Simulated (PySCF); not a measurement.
# U-r2SCAN/STO-6G run of CaBr (SMILES [Ca][Br])

What is the vertical doublet–quartet gap of CaBr at U-r2SCAN/STO-6G? 

The results are computed with PySCF 2.14.0.

4 further runs of the same task are left out: 4 set aside as unsound or not needed.

## Step 1: The structure to begin with

The species is CaBr (2 atoms), meant as a doublet with charge 0. SMILES: `[Ca][Br]`. Geometry: relaxed at PBE0-D4/def2-TZVP.

Bond lengths: Ca1–Br2 2.596 Å.

## Step 2: The energy at U-r2SCAN/STO-6G

Input file calc.py:

```python
from pyscf import gto, dft

system = gto.Mole()
system.atom = [
    ('Ca', (0.000000, -0.000000, 0.018570)),
    ('Br', (-0.000000, 0.000000, 2.614140)),
]
system.basis = 'sto-6g'
system.max_memory = 1860
system.verbose = 3
system.charge = 0
system.spin = 1
system.build()

myscf = dft.UKS(system, xc='r2scan')
myscf.conv_tol = 1e-10
myscf.grids.level = 5
myscf.kernel()
if not myscf.converged:
    myscf = myscf.newton().run(myscf.mo_coeff, myscf.mo_occ)

e_final = myscf.e_tot
print('E(%s) = %.9f' % ('R2SCAN', e_final))
```

On the command line:

```sh
$ OMP_NUM_THREADS=1 python calc.py
```

Standard output:

```text
WARN: HOMO -0.18344998742321 >= LUMO -0.183449987423214

WARN: HOMO -0.000698697662640531 >= LUMO -0.000698697662634681

converged SCF energy = -3236.49119523126  <S^2> = 0.7546063  2S+1 = 2.004601
E(R2SCAN) = -3236.491195231
```

Wall time 7.5 s (1 thread of Arm Neoverse V1, shared host); peak memory 0.23 GiB.

## Step 3: The quartet at the same level

Input file input.py:

```python
from pyscf import gto, dft

system = gto.Mole()
system.atom = '''
Ca     0.000000     0.000000     0.035092
Br     0.000000     0.000000     4.940009
'''
system.verbose = 3
system.unit = 'bohr'
system.basis = 'sto-6g'
system.max_memory = 1860
system.spin = 3
system.build()

mf = dft.UKS(system, xc='r2scan')
mf.conv_tol = 1e-10
mf.grids.level = 5
mf.kernel()
if not mf.converged:
    mf = mf.newton().run(mf.mo_coeff, mf.mo_occ)

e_tot = mf.e_tot
print('E(%s) = %.9f' % ('R2SCAN', e_tot))
```

On the command line:

```sh
$ OMP_NUM_THREADS=1 python input.py
```

Standard output:

```text
WARN: HOMO -0.0631211870393265 >= LUMO -0.545947971122081

WARN: HOMO 0.051498390218298 >= LUMO -0.197324970362339

WARN: HOMO 0.0562251403012148 >= LUMO -0.225673003952049

WARN: HOMO 0.0553279957449201 >= LUMO -0.223253523619006

WARN: HOMO 0.0553405267884174 >= LUMO -0.223107898911214

WARN: HOMO 0.0553161157823181 >= LUMO -0.223134746618886

WARN: HOMO 0.0553270332571904 >= LUMO -0.223129953845485

WARN: HOMO 0.0553263948505054 >= LUMO -0.223130351713481

WARN: HOMO 0.0553263631954393 >= LUMO -0.223130280170566

converged SCF energy = -3236.27543044852  <S^2> = 3.7503786  2S+1 = 4.0001893
E(R2SCAN) = -3236.275430449
```

It took 6.9 s on 1 thread of Arm Neoverse V1, shared host; peak memory 0.23 GiB.

## Step 4: Results

At U-r2SCAN/STO-6G:

```
                                        quantity           value
                           doublet: total energy  -3236.49120 Eh
                          doublet: dipole moment          3.29 D
     doublet: HOMO energy (highest over α and β)        -2.32 eV
      doublet: LUMO energy (lowest over α and β)        -0.42 eV
                                   doublet: ⟨S²⟩           0.755
                           quartet: total energy  -3236.27543 Eh
                          quartet: dipole moment          3.56 D
                                   quartet: ⟨S²⟩           3.750
vertical energy of the quartet above the doublet        5.871 eV
```

What this shows: At this shape the quartet lies 5.87 eV (566 kJ/mol) above the doublet. In a minimal basis such a difference can be off by several eV, whatever the method.
